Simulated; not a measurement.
**CH6NOSi+: two torsions**

Aim: map the energy of CH6NOSi, SMILES N[CH+][SiH2]O, charge +1 over two coordinates, and find its wells, ridges and stiffness.

Program: an electronic-structure code. Level of theory: RHF/def2-TZVP. These are calculated values, not measurements.

## (1) The system as given

SMILES `N[CH+][SiH2]O`, 10 atoms, charge 1, spin multiplicity 1.

Atoms are counted from 1 here; the program's logs count them from 0.

Bond lengths: N1–C2 1.291 Å, N1–H5 1.042 Å, N1–H6 1.032 Å, C2–Si3 1.936 Å, C2–H7 1.107 Å, Si3–O4 1.671 Å, Si3–H8 1.495 Å, Si3–H9 1.495 Å, O4–H10 0.975 Å. Angles: C2–N1–H5 117.5°, C2–N1–H6 123.9°, H5–N1–H6 118.6°, N1–C2–Si3 116.7°, N1–C2–H7 117.1°, Si3–C2–H7 126.2°, C2–Si3–O4 94.6°, C2–Si3–H8 106.5°, C2–Si3–H9 106.5°, O4–Si3–H8 116.0°, O4–Si3–H9 116.0°, H8–Si3–H9 114.2°, Si3–O4–H10 123.3°.

Coordinates:

```xyz
10

N    -0.29901    1.53626    0.08192
C    -0.86346    0.43437    0.44929
Si    0.07128   -1.20630    0.02384
O     1.35721   -0.43936   -0.71912
H     0.61456    1.46717   -0.41507
H    -0.69905    2.47248    0.25270
H    -1.83368    0.51686    0.97668
H    -0.83209   -1.99049   -0.87339
H     0.37027   -1.87396    1.32802
H     2.11396   -0.91702   -1.10489
```

This geometry comes from a loose relaxation at PBE in a small basis, which is not shown.

## (2) The minimum at this level

input.yaml reads:

```yaml
crystal:
  periodic: [false, false, false]
  atoms:
    - { symbol: "N", position_ang: [-0.299009, 1.536258, 0.081921] }
    - { symbol: C, position_ang: [-0.863464, 0.434367, 0.449291] }
    - { symbol: Si, position_ang: [0.071277, -1.206304, 0.02384] }
    - { symbol: O, position_ang: [1.357209, -0.43936, -0.719124] }
    - { symbol: H, position_ang: [0.614557, 1.467167, -0.415065] }
    - { symbol: H, position_ang: [-0.699053, 2.472478, 0.252702] }
    - { symbol: H, position_ang: [-1.833684, 0.516859, 0.97668] }
    - { symbol: H, position_ang: [-0.832087, -1.990485, -0.873387] }
    - { symbol: H, position_ang: [0.370271, -1.873956, 1.328021] }
    - { symbol: H, position_ang: [2.113963, -0.917024, -1.104889] }
total_charge: 1
basis:
  gaussian: { orbitals: def2-TZVP }
hamiltonian:
  xc: hf
output:
  forces: true
relax:
  f_tol: 0.003
  max_steps: 120
```

The run is started by

```
$ dft run input.yaml --threads 1 --pin off --max-ram 2560MiB --backend cpu --events-out ev --progress --plain --runs-dir out
```

The program printed, cut to the lines that bear on the results:

```text
Warning: RAYON_NUM_THREADS=1 ignored (pool sized by the plan → 1); use --threads N
[...]
Functional definition: HF
[...]
1169 factors; their error is unknown
[...]
mean field -12503.50266212 eV, -459.4952476544 hartree, gradient 1.1e-5 eV, S^2 0.000000; 0 other end points of the search recorded, 0 dependent functions left out
[...]
reference -12503.50266212 eV, -459.4952476544 hartree; 20, 20 occupied and 146, 146 virtual orbitals, 1169 factors
relax step   1: F+E_penalty+E_count = -12503.50266212 eV  Δ(F+E_penalty+E_count) = +0.000e0 eV  max|allowed force component| = 1.860e0 eV/Å  Δτ_max = 0.0000 Å  (35 SCF iters, accepted)
[...]
relax step   3: F+E_penalty+E_count = -12503.72622949 eV  Δ(F+E_penalty+E_count) = -3.181e-2 eV  max|allowed force component| = 2.830e-1 eV/Å  Δτ_max = 0.0349 Å  (31 SCF iters, accepted)
[...]
relax step   5: F+E_penalty+E_count = -12503.73546826 eV  Δ(F+E_penalty+E_count) = -2.570e-3 eV  max|allowed force component| = 8.502e-2 eV/Å  Δτ_max = 0.0303 Å  (32 SCF iters, accepted)
[...]
relax step   7: F+E_penalty+E_count = -12503.73672660 eV  Δ(F+E_penalty+E_count) = -5.967e-4 eV  max|allowed force component| = 2.281e-2 eV/Å  Δτ_max = 0.0175 Å  (33 SCF iters, accepted)
[...]
relax step   8: F+E_penalty+E_count = -12503.73673454 eV  Δ(F+E_penalty+E_count) = -7.942e-6 eV  max|allowed force component| = 2.650e-2 eV/Å  Δτ_max = 0.0029 Å  (33 SCF iters, accepted)
[...]
relax step   9: F+E_penalty+E_count = -12503.73675162 eV  Δ(F+E_penalty+E_count) = -1.708e-5 eV  max|allowed force component| = 1.798e-3 eV/Å  Δτ_max = 0.0010 Å  (33 SCF iters, accepted)
1169 factors; their error is unknown
[...]
mean field -12503.73675162 eV, -459.5038502849 hartree, gradient 1.3e-5 eV, S^2 0.000000; 1 other end points of the search recorded, 0 dependent functions left out
[...]
reference -12503.73675162 eV, -459.5038502849 hartree; 20, 20 occupied and 146, 146 virtual orbitals, 1169 factors
Total energy: -12503.73675162 eV, -459.5038502849 hartree
Atom 0 at    -0.325276     1.574478     0.094796 Å, force     0.000445    -0.001798    -0.000216 eV/Å
Atom 1 at    -0.823865     0.459085     0.426191 Å, force    -0.001100     0.001000    -0.000067 eV/Å
Atom 2 at     0.098897    -1.197960     0.009001 Å, force    -0.000918    -0.000607     0.000934 eV/Å
Atom 3 at     1.381710    -0.563934    -0.725518 Å, force     0.001421    -0.000165    -0.000704 eV/Å
Atom 4 at     0.553643     1.612135    -0.387644 Å, force    -0.000069     0.000192     0.000006 eV/Å
Atom 5 at    -0.773922     2.447082     0.293950 Å, force    -0.000329    -0.000170     0.000433 eV/Å
Atom 6 at    -1.770981     0.500805     0.941706 Å, force     0.000074     0.000539     0.000010 eV/Å
Atom 7 at    -0.810593    -1.955270    -0.849442 Å, force     0.000085     0.000530    -0.000469 eV/Å
Atom 8 at     0.361397    -1.842450     1.294824 Å, force     0.000523     0.000409     0.000082 eV/Å
Atom 9 at     2.108970    -1.033971    -1.097875 Å, force    -0.000132     0.000069    -0.000010 eV/Å
Dipole moment:    -0.303725     0.567258     0.136231 e Å
```

Run time: 38 s. Hardware: 1 thread of Arm Neoverse V1, shared host; peak memory 0.33 GiB.

Step by step:

| step | energy from step 1 (eV) | largest force component (eV/Å) |
| --- | --- | --- |
| 1 | 0.0000 | 1.8600 |
| 2 | -0.1918 | 0.9413 |
| 3 | -0.2236 | 0.2830 |
| 4 | -0.2302 | 0.1216 |
| 5 | -0.2328 | 0.0850 |
| 6 | -0.2335 | 0.0617 |
| 7 | -0.2341 | 0.0228 |
| 8 | -0.2341 | 0.0265 |
| 9 | -0.2341 | 0.0018 |

Bonds that changed most:

```
  bond  before (Å)  after (Å)  change (Å)
Si3–O4       1.671      1.608      -0.063
 N1–H5       1.042      1.003      -0.039
Si3–H9       1.495      1.462      -0.033
Si3–H8       1.495      1.462      -0.033
O4–H10       0.975      0.943      -0.032
 N1–H6       1.032      1.001      -0.031
 C2–H7       1.107      1.079      -0.028
 N1–C2       1.291      1.266      -0.026
```

## (3) Setting up the map

The axes are (1) dihedral C2–Si3–O4–H10: 12 values from −180 to 150 °, periodic; (2) dihedral N1–C2–Si3–O4: 12 values from −180 to 150 °, periodic.

Nothing else is relaxed (all other coordinates rigid). Energies count from the relaxed molecule at the same level. Points are written as (first, second).

Of the runs on the grid, 3 are shown in the steps below; the others differ only in the two coordinates.

## (4) Point (−180°, 0°)

input.yaml reads:

```yaml
crystal:
  periodic: [false, false, false]
  atoms:
    - { symbol: "N", position_ang: [-0.325276, 1.574478, 0.094796] }
    - { symbol: C, position_ang: [-0.823865, 0.459085, 0.426191] }
    - { symbol: Si, position_ang: [0.098897, -1.19796, 0.009001] }
    - { symbol: O, position_ang: [1.38159, -0.563945, -0.725737] }
    - { symbol: H, position_ang: [0.553643, 1.612135, -0.387644] }
    - { symbol: H, position_ang: [-0.773922, 2.447082, 0.29395] }
    - { symbol: H, position_ang: [-1.770981, 0.500805, 0.941706] }
    - { symbol: H, position_ang: [-0.810682, -1.955365, -0.849264] }
    - { symbol: H, position_ang: [0.36159, -1.842345, 1.294837] }
    - { symbol: H, position_ang: [2.108639, -1.034003, -1.09848] }
total_charge: 1
basis:
  gaussian: { orbitals: def2-TZVP }
hamiltonian:
  xc: hf
output:
  forces: true
```

The run is started by

```
$ dft run input.yaml --threads 1 --pin off --max-ram 2560MiB --backend cpu --events-out ev --progress --plain --runs-dir out
```

The program printed, cut to the lines that bear on the results:

```text
Warning: RAYON_NUM_THREADS=1 ignored (pool sized by the plan → 1); use --threads N
[...]
[... 1 set-up line as earlier in the session ...]
[...]
1169 factors; their error is unknown
[...]
mean field -12503.73675164 eV, -459.5038502854 hartree, gradient 1.1e-5 eV, S^2 0.000000; 0 other end points of the search recorded, 0 dependent functions left out
[...]
reference -12503.73675164 eV, -459.5038502854 hartree; 20, 20 occupied and 146, 146 virtual orbitals, 1169 factors
Total energy: -12503.73675164 eV, -459.5038502854 hartree
Atom 0 at    -0.325276     1.574478     0.094796 Å, force     0.000437    -0.001845    -0.000216 eV/Å
Atom 1 at    -0.823865     0.459085     0.426191 Å, force    -0.001083     0.001023     0.000014 eV/Å
Atom 2 at     0.098897    -1.197960     0.009001 Å, force    -0.000951    -0.000589     0.000847 eV/Å
Atom 3 at     1.381590    -0.563945    -0.725737 Å, force     0.001415    -0.000176    -0.000723 eV/Å
Atom 4 at     0.553643     1.612135    -0.387644 Å, force    -0.000086     0.000196    -0.000046 eV/Å
Atom 5 at    -0.773922     2.447082     0.293950 Å, force    -0.000331    -0.000149     0.000444 eV/Å
Atom 6 at    -1.770981     0.500805     0.941706 Å, force     0.000108     0.000537     0.000019 eV/Å
Atom 7 at    -0.810682    -1.955365    -0.849264 Å, force     0.000087     0.000503    -0.000487 eV/Å
Atom 8 at     0.361590    -1.842345     1.294837 Å, force     0.000511     0.000422     0.000093 eV/Å
Atom 9 at     2.108639    -1.034003    -1.098480 Å, force    -0.000107     0.000078     0.000056 eV/Å
Dipole moment:    -0.303770     0.567253     0.136150 e Å
```

Run time: 3.6 s. Hardware: 1 thread of Arm Neoverse V1, shared host; peak memory 0.31 GiB.

That is 0.0 kcal/mol from the zero.

## (5) Point (−30°, −30°)

input.yaml reads:

```yaml
crystal:
  periodic: [false, false, false]
  atoms:
    - { symbol: "N", position_ang: [-0.325276, 1.574478, 0.094796] }
    - { symbol: C, position_ang: [-0.823865, 0.459085, 0.426191] }
    - { symbol: Si, position_ang: [0.098897, -1.19796, 0.009001] }
    - { symbol: O, position_ang: [0.842585, -0.711544, -1.331687] }
    - { symbol: H, position_ang: [0.553643, 1.612135, -0.387644] }
    - { symbol: H, position_ang: [-0.773922, 2.447082, 0.29395] }
    - { symbol: H, position_ang: [-1.770981, 0.500805, 0.941706] }
    - { symbol: H, position_ang: [-0.948268, -2.20105, -0.177742] }
    - { symbol: H, position_ang: [0.969558, -1.467854, 1.152121] }
    - { symbol: H, position_ang: [0.537179, -0.062482, -1.943192] }
total_charge: 1
basis:
  gaussian: { orbitals: def2-TZVP }
hamiltonian:
  xc: hf
output:
  forces: true
```

The run is started by

```
$ dft run input.yaml --threads 1 --pin off --max-ram 2560MiB --backend cpu --events-out ev --progress --plain --runs-dir out
```

The program printed, cut to the lines that bear on the results:

```text
Warning: RAYON_NUM_THREADS=1 ignored (pool sized by the plan → 1); use --threads N
[...]
[... 1 set-up line as earlier in the session ...]
[...]
1169 factors; their error is unknown
[...]
mean field -12503.27759757 eV, -459.4869766848 hartree, gradient 1.2e-5 eV, S^2 0.000000; 0 other end points of the search recorded, 0 dependent functions left out
[...]
reference -12503.27759757 eV, -459.4869766848 hartree; 20, 20 occupied and 146, 146 virtual orbitals, 1169 factors
Total energy: -12503.27759757 eV, -459.4869766848 hartree
Atom 0 at    -0.325276     1.574478     0.094796 Å, force     0.026523     0.090859    -0.115663 eV/Å
Atom 1 at    -0.823865     0.459085     0.426191 Å, force    -0.307691    -0.076389     0.584410 eV/Å
Atom 2 at     0.098897    -1.197960     0.009001 Å, force    -0.271898     0.073960    -0.447378 eV/Å
Atom 3 at     0.842585    -0.711544    -1.331687 Å, force     0.441475    -0.016193     0.148236 eV/Å
Atom 4 at     0.553643     1.612135    -0.387644 Å, force    -0.064551     0.180239     0.144605 eV/Å
Atom 5 at    -0.773922     2.447082     0.293950 Å, force     0.038303     0.040941    -0.008199 eV/Å
Atom 6 at    -1.770981     0.500805     0.941706 Å, force    -0.002954     0.111520     0.032114 eV/Å
Atom 7 at    -0.948268    -2.201050    -0.177742 Å, force     0.041464     0.025310    -0.007616 eV/Å
Atom 8 at     0.969558    -1.467854     1.152121 Å, force     0.101289     0.041466    -0.158085 eV/Å
Atom 9 at     0.537179    -0.062482    -1.943192 Å, force    -0.001960    -0.471712    -0.172424 eV/Å
Dipole moment:    -0.531107     0.972359     0.270234 e Å
```

Wall time 3.5 s (1 thread of Arm Neoverse V1, shared host); peak memory 0.31 GiB.

Energy on the map's scale: 10.6 kcal/mol.

## (6) The run at (−30°, −90°)

input.yaml reads:

```yaml
crystal:
  periodic: [false, false, false]
  atoms:
    - { symbol: "N", position_ang: [-0.325276, 1.574478, 0.094796] }
    - { symbol: C, position_ang: [-0.823865, 0.459085, 0.426191] }
    - { symbol: Si, position_ang: [0.098897, -1.19796, 0.009001] }
    - { symbol: O, position_ang: [-0.556686, -1.464656, -1.435367] }
    - { symbol: H, position_ang: [0.553643, 1.612135, -0.387644] }
    - { symbol: H, position_ang: [-0.773922, 2.447082, 0.29395] }
    - { symbol: H, position_ang: [-1.770981, 0.500805, 0.941706] }
    - { symbol: H, position_ang: [-0.281396, -2.141162, 1.059412] }
    - { symbol: H, position_ang: [1.523811, -0.87051, 0.005449] }
    - { symbol: H, position_ang: [-1.416862, -1.206433, -1.721565] }
total_charge: 1
basis:
  gaussian: { orbitals: def2-TZVP }
hamiltonian:
  xc: hf
output:
  forces: true
```

The run is started by

```
$ dft run input.yaml --threads 1 --pin off --max-ram 2560MiB --backend cpu --events-out ev --progress --plain --runs-dir out
```

The program printed, cut to the lines that bear on the results:

```text
Warning: RAYON_NUM_THREADS=1 ignored (pool sized by the plan → 1); use --threads N
[...]
[... 1 set-up line as earlier in the session ...]
[...]
1169 factors; their error is unknown
[...]
mean field -12503.29426659 eV, -459.4875892599 hartree, gradient 1.6e-5 eV, S^2 0.000000; 0 other end points of the search recorded, 0 dependent functions left out
[...]
reference -12503.29426659 eV, -459.4875892599 hartree; 20, 20 occupied and 146, 146 virtual orbitals, 1169 factors
Total energy: -12503.29426659 eV, -459.4875892599 hartree
Atom 0 at    -0.325276     1.574478     0.094796 Å, force     0.005309     0.104913    -0.063373 eV/Å
Atom 1 at    -0.823865     0.459085     0.426191 Å, force     0.373651     0.164474     0.603016 eV/Å
Atom 2 at     0.098897    -1.197960     0.009001 Å, force    -0.797477    -0.284130    -0.231869 eV/Å
Atom 3 at    -0.556686    -1.464656    -1.435367 Å, force     0.420638    -0.063315     0.029237 eV/Å
Atom 4 at     0.553643     1.612135    -0.387644 Å, force    -0.068880     0.218756     0.111574 eV/Å
Atom 5 at    -0.773922     2.447082     0.293950 Å, force     0.013563     0.060043    -0.106749 eV/Å
Atom 6 at    -1.770981     0.500805     0.941706 Å, force    -0.062234     0.047022    -0.059806 eV/Å
Atom 7 at    -0.281396    -2.141162     1.059412 Å, force     0.070456     0.008300    -0.031732 eV/Å
Atom 8 at     1.523811    -0.870510     0.005449 Å, force    -0.040444     0.000706    -0.221113 eV/Å
Atom 9 at    -1.416862    -1.206433    -1.721565 Å, force     0.085418    -0.256768    -0.029186 eV/Å
Dipole moment:    -0.317704     1.081634     0.382724 e Å
```

Run time: 3.5 s. Hardware: 1 thread of Arm Neoverse V1, shared host; peak memory 0.31 GiB.

On the map this point reads 10.2 kcal/mol.

## (7) The map

78 points were computed, 66 more follow by symmetry. Energies in kcal/mol, from the relaxed molecule at the same level:

| dihedral N1–C2–Si3–O4 (°) ↓, dihedral C2–Si3–O4–H10 (°) → | −180 | −150 | −120 | −90 | −60 | −30 | 0 | 30 | 60 | 90 | 120 | 150 |
| --- | --- | --- | --- | --- | --- | --- | --- | --- | --- | --- | --- | --- |
| 150 | 4.3 | 4.7 | 5.6 | 6.9 | 8.7 | 10.5 | 11.3 | 10.5 | 8.7 | 6.9 | 5.5 | 4.6 |
| 120 | 3.9 | 4.3 | 5.1 | 6.3 | 8.0 | 9.7 | 10.5 | 9.7 | 7.8 | 6.0 | 4.7 | 4.0 |
| 90 | 4.6 | 5.1 | 6.2 | 7.6 | 9.2 | 10.7 | 11.2 | 10.2 | 8.3 | 6.5 | 5.3 | 4.7 |
| 60 | 4.5 | 5.1 | 6.6 | 8.8 | 11.1 | 12.6 | 12.4 | 10.6 | 8.4 | 6.6 | 5.4 | 4.7 |
| 30 | 1.9 | 2.4 | 4.1 | 7.2 | 11.4 | 14.6 | 14.1 | 10.6 | 7.0 | 4.5 | 3.1 | 2.3 |
| 0 | 0.0 | 0.3 | 1.5 | 4.1 | 8.4 | 13.8 | 16.9 | 13.8 | 8.4 | 4.1 | 1.5 | 0.3 |
| −30 | 1.9 | 2.3 | 3.1 | 4.5 | 7.0 | 10.6 | 14.1 | 14.6 | 11.4 | 7.2 | 4.1 | 2.4 |
| −60 | 4.5 | 4.7 | 5.4 | 6.6 | 8.4 | 10.6 | 12.4 | 12.6 | 11.1 | 8.8 | 6.6 | 5.1 |
| −90 | 4.6 | 4.7 | 5.3 | 6.5 | 8.3 | 10.2 | 11.2 | 10.7 | 9.2 | 7.6 | 6.2 | 5.1 |
| −120 | 3.9 | 4.0 | 4.7 | 6.0 | 7.8 | 9.7 | 10.5 | 9.7 | 8.0 | 6.3 | 5.1 | 4.3 |
| −150 | 4.3 | 4.6 | 5.5 | 6.9 | 8.7 | 10.5 | 11.3 | 10.5 | 8.7 | 6.9 | 5.6 | 4.7 |
| −180 | 4.9 | 5.2 | 6.2 | 7.7 | 9.5 | 11.3 | 12.1 | 11.3 | 9.5 | 7.7 | 6.2 | 5.2 |

On the same grid, largest force on an atom (eV/Å):

| dihedral N1–C2–Si3–O4 (°) ↓, dihedral C2–Si3–O4–H10 (°) → | −180 | −150 | −120 | −90 | −60 | −30 | 0 | 30 | 60 | 90 | 120 | 150 |
| --- | --- | --- | --- | --- | --- | --- | --- | --- | --- | --- | --- | --- |
| 150 | 0.98 | 0.98 | 1.02 | 1.10 | 1.16 | 1.19 | 1.22 | 1.26 | 1.27 | 1.21 | 1.11 | 1.02 |
| 120 | 0.83 | 0.82 | 0.82 | 0.85 | 0.90 | 0.95 | 1.00 | 1.08 | 1.11 | 1.04 | 0.94 | 0.87 |
| 90 | 0.68 | 0.66 | 0.62 | 0.61 | 0.69 | 0.72 | 0.76 | 0.88 | 0.92 | 0.86 | 0.76 | 0.70 |
| 60 | 0.53 | 0.51 | 0.45 | 0.59 | 0.67 | 0.70 | 0.72 | 0.72 | 0.76 | 0.70 | 0.60 | 0.54 |
| 30 | 0.29 | 0.27 | 0.34 | 0.52 | 0.61 | 0.68 | 0.66 | 0.66 | 0.63 | 0.54 | 0.37 | 0.31 |
| 0 | 0.00 | 0.09 | 0.28 | 0.46 | 0.58 | 0.84 | 1.01 | 0.84 | 0.58 | 0.46 | 0.28 | 0.09 |
| −30 | 0.29 | 0.31 | 0.37 | 0.54 | 0.63 | 0.66 | 0.66 | 0.68 | 0.61 | 0.52 | 0.34 | 0.27 |
| −60 | 0.53 | 0.54 | 0.60 | 0.70 | 0.76 | 0.72 | 0.72 | 0.70 | 0.67 | 0.59 | 0.45 | 0.51 |
| −90 | 0.68 | 0.70 | 0.76 | 0.86 | 0.92 | 0.88 | 0.76 | 0.72 | 0.69 | 0.61 | 0.62 | 0.66 |
| −120 | 0.83 | 0.87 | 0.94 | 1.04 | 1.11 | 1.08 | 1.00 | 0.95 | 0.90 | 0.85 | 0.82 | 0.82 |
| −150 | 0.98 | 1.02 | 1.11 | 1.21 | 1.27 | 1.26 | 1.22 | 1.19 | 1.16 | 1.10 | 1.02 | 0.98 |
| −180 | 1.04 | 1.07 | 1.15 | 1.24 | 1.31 | 1.32 | 1.31 | 1.32 | 1.31 | 1.24 | 1.15 | 1.07 |

Energy (kcal/mol) at eleven even steps along the easiest path on the interpolated surface, from its minimum near (−180°, 0°): 0.0, 0.3, 1.5, 2.4, 3.8, 4.5, 4.8, 4.7, 4.3, 4.0, 3.9.

## (8) What came out

| quantity | value |
| --- | --- |
| lowest point | (−180°, 0°), 0.0 kcal/mol |
| highest computed point | (0°, 0°), 16.9 kcal/mol above the lowest |
| largest force on an atom (eV/Å) | 0.00 at (−180°, 0°) to 1.32 at (−30°, −180°); 0.00 at the lowest point |
| time for the whole task | 5.5 min on 1 thread, shared host |

In words: The lowest computed point is at (−180°, 0°), which is the relaxed molecule at the same level itself. There is a further well near (−180°, −120°) (3.9 kcal/mol above the lowest at that grid point). The highest computed point, (0°, 0°), lies 16.9 kcal/mol above the lowest. On the interpolated surface the easiest way out of the lowest well to the well at (−180°, −120°) passes a barrier of about 4.8 kcal/mol. Round the minimum the two coordinates are nearly uncoupled.
